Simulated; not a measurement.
# CH5GaOS: the cost of one run

The runs use an electronic-structure code, Gaussian basis; PBE0-D4, def2-SVP first, then def2-TZVP.

114 further runs of the same task are left out: 114 set aside as unsound or not needed.

### 1 The starting structure

The guess: 9 atoms, charge 0, spin multiplicity 1.

Atoms are counted from 1 here; the program's logs count them from 0.

Bond lengths: Ga1–O2 1.985 Å, Ga1–S4 2.139 Å, Ga1–H6 1.573 Å, O2–C3 1.418 Å, O2–H5 1.238 Å, C3–H7 1.092 Å, C3–H8 1.092 Å, C3–H9 1.091 Å. Angles: O2–Ga1–S4 84.0°, O2–Ga1–H6 115.9°, S4–Ga1–H6 160.1°, Ga1–O2–C3 159.4°, Ga1–O2–H5 76.5°, C3–O2–H5 124.1°, O2–C3–H7 109.8°, O2–C3–H8 109.9°, O2–C3–H9 108.7°, H7–C3–H8 109.7°, H7–C3–H9 109.4°, H8–C3–H9 109.4°.

Coordinates:

```xyz
9
charge 0, multiplicity 1
Ga   -0.7271   -0.2195    1.7884
O     0.0247    0.0575   -0.0275
C     0.4488   -0.2386   -1.3481
S    -0.3092    1.8640    2.0353
H     0.1040    1.1787    0.4920
H    -1.2092   -1.6802    2.1173
H     1.5126   -0.0149   -1.4546
H    -0.1261    0.3532   -2.0639
H     0.2814   -1.3001   -1.5389
```

Distances that are to change: O2–H5 1.24 Å, Ga1–O2 1.98 Å, S4–H5 1.74 Å.

### 2 Relaxing the guess with the reacting distances held

hold/in.yaml

```yaml
crystal:
  periodic: [false, false, false]
  atoms:
    - {symbol: Ga, position_ang: [-0.727100, -0.219500, 1.788400]}
    - {symbol: O, position_ang: [0.024700, 0.057500, -0.027500]}
    - {symbol: C, position_ang: [0.448800, -0.238600, -1.348100]}
    - {symbol: S, position_ang: [-0.309200, 1.864000, 2.035300]}
    - {symbol: H, position_ang: [0.104000, 1.178700, 0.492000]}
    - {symbol: H, position_ang: [-1.209200, -1.680200, 2.117300]}
    - {symbol: H, position_ang: [1.512600, -0.014900, -1.454600]}
    - {symbol: H, position_ang: [-0.126100, 0.353200, -2.063900]}
    - {symbol: H, position_ang: [0.281400, -1.300100, -1.538900]}
basis:
  gaussian: {orbitals: def2-SVP}
hamiltonian: {xc: pbe0, dispersion: d4}
relax: {f_tol: 0.04, max_steps: 150, escape_saddle: false, constraints: [{distance: [1, 4]}, {distance: [0, 1]}, {distance: [3, 4]}]}
```

Run with:

```
$ dft run in.yaml --threads 4 --pin off --events-out ev --progress --plain --max-ram 9574MiB
```

**Question.** How long does this run take on 4 threads of Intel Xeon at 2.50GHz, shared host, and how much memory does it need?

About 25 s, with a peak of 0.25 GiB.
